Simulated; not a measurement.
# Cs2P3: one candidate structure, part 2 of 2

Aim: relax Cs2P3 from this start, tetradymite type (R-3m, No. 166), and see where it ends.

DFT PBE, scalar-relativistic, plane waves, PAW. Earlier steps stand in the parts before.

### 4 Full relaxation

input.yaml reads:

```yaml
crystal:
  lattice:
    - [2.0691453867, 1.194621646, 11.2409904053]
    - [-2.0691453867, 1.194621646, 11.2409904053]
    - [0.0, -2.3892432921, 11.2409904053]
  atoms:
    - { symbol: Cs, position: [0.4121870241, 0.4121870241, 0.4121870241] }
    - { symbol: Cs, position: [0.5878129759, 0.5878129759, 0.5878129759] }
    - { symbol: P, position: [0.0, 0.0, 0.0] }
    - { symbol: P, position: [0.1668831001, 0.1668831001, 0.1668831001] }
    - { symbol: P, position: [0.8331168999, 0.8331168999, 0.8331168999] }
basis:
  ecutwfc: 420
kpoints:
  mp_grid: { grid: [12, 12, 12] }
hamiltonian:
  xc: pbe
scf:
  occupations: { method: gaussian, width: 0.1 }
output:
  forces: true
  stress: true
  eigenvalues: true
relax:
  adjacent_minimum: "off"
  f_tol: 0.01
  max_steps: 80
  cell: { stress_tol: 0.05 }
```

Started as:

```
$ dft run input.yaml --threads 1 --pin off --max-ram 2560MiB --backend cpu --events-out ev --progress --plain --runs-dir out
```

What it wrote, shortened:

```text
Warning: RAYON_NUM_THREADS=1 ignored (pool sized by the plan → 1); use --threads N
[...]
Pseudopotentials: kind: paw
Pseudopotential: Cs, paw, valence charge 9, recommended cutoff 420 eV (normal), Cs.paw
Pseudopotential: P, paw, valence charge 5, recommended cutoff 420 eV (normal), P.paw
Functional definition: PBE
[...]
Crystal: 5 atoms, lattice volume = 166.716 Å³
Basis set: ecut = 420 eV, 3241 PW (Γ), FFT grids on a1−a3, a2−a3, a3, exchange–correlation on 60×60×160 points (8 copies of the dense FFT grid, shifted against one another)
Bands: 22, of which v1, the nominal top of the filled ones, is band 17 counted from 1 (16 counted from 0)
Symmetry: 12 space group operations
Space group: R-3m (ITA 166), of the structure as read, at distance tolerance 5.5e-5 Å
k-points: 189 of 1728
[...]
  P = ⅓ Tr σ = -0.0093 GPa (-0.093 kbar)
--- Band table (eV; the first three rows and the last of 189) ---
[... band rows left out ...]
[...]
--- Relaxed structure (3 steps of the walk, 3 accepted, 1 SCFs on fresh bases) ---
  F+E_penalty+E_count = -13607.72636804 eV   max|allowed force component| = 3.401e-3 eV/Å   (the final SCF, on the basis selected at the relaxed cell)
  cell:  # Å, volume = 166.1296 Å³
    - [2.0542131227431457, 1.1860004993717657, 11.364890835809193]
    - [-2.0542131227431457, 1.1860004993717657, 11.364890835809193]
    - [-7.530909060225364e-34, -2.372000998794081, 11.364890835803918]
  atoms:
    - { symbol: Cs, position: [0.41208329255563064, 0.41208329255563064, 0.41208329255563064] }
    - { symbol: Cs, position: [0.5879167074443694, 0.5879167074443694, 0.5879167074443694] }
    - { symbol: P, position: [1.157409231817592e-20, 1.1574092318176148e-20, 1.1574092318065898e-20] }
    - { symbol: P, position: [0.16677402311622117, 0.16677402311622117, 0.1667740231162212] }
    - { symbol: P, position: [0.833225976883779, 0.833225976883779, 0.833225976883779] }
```

It took 3.4 min on 1 thread of Arm Neoverse V1, shared host; peak memory 0.81 GiB.

The steps of the relaxation:

```
step  energy from step 1 (eV/cell)  largest force component (eV/Å)  pressure (GPa)  volume (Å³)
   1                        0.0000                          0.0131           -0.09       166.72
   2                       -0.0045                          0.0127           -0.11       166.80
   3                       -0.0058                          0.0034           -0.01       166.13
   4                       -0.0058                          0.0034           -0.01       166.13
```

Step 1 is the start. Step 4 repeats the geometry before it on a plane-wave basis chosen anew for that cell, so its energy need not be comparable with the rows above.

Lengths and angles in the start's conventional setting:

|  | before | after | change |
| --- | --- | --- | --- |
| a (Å) | 4.138 | 4.108 | -0.7 % |
| b (Å) | 4.138 | 4.108 | -0.7 % |
| c (Å) | 33.723 | 34.095 | +1.1 % |
| volume (Å³/atom) | 33.34 | 33.23 | -0.4 % |
| shortest distance (Å) | 2.389 | 2.372 | -0.7 % |
| space group (0.01 Å) | R-3m | R-3m | same |

The run keeps the 12 symmetry operations of the start, so it could not have lowered the symmetry.

### 5 Results

This closing draws on all 2 parts. Changes of volume or cell count from the first structure of part 1.

Formation energies count from the elements, computed with the same settings in runs not shown here.

```
                          quantity                                                                        value
               cell (conventional)  a = 4.108 Å, b = 4.108 Å, c = 34.095 Å, α = 90.00°, β = 90.00°, γ = 120.00°
                       space group                                                               R-3m (No. 166)
                            volume                                                                33.23 Å³/atom
                   gap on the mesh                                                                 none (metal)
formation energy from the elements                                                               +0.166 eV/atom
```

What this shows: The space group stayed R-3m, and from the first guess the volume went from 35.58 to 33.23 Å³/atom. The formation energy of +0.17 eV/atom is positive, so the elements lie lower than this structure; another structure of the compound can lie lower.
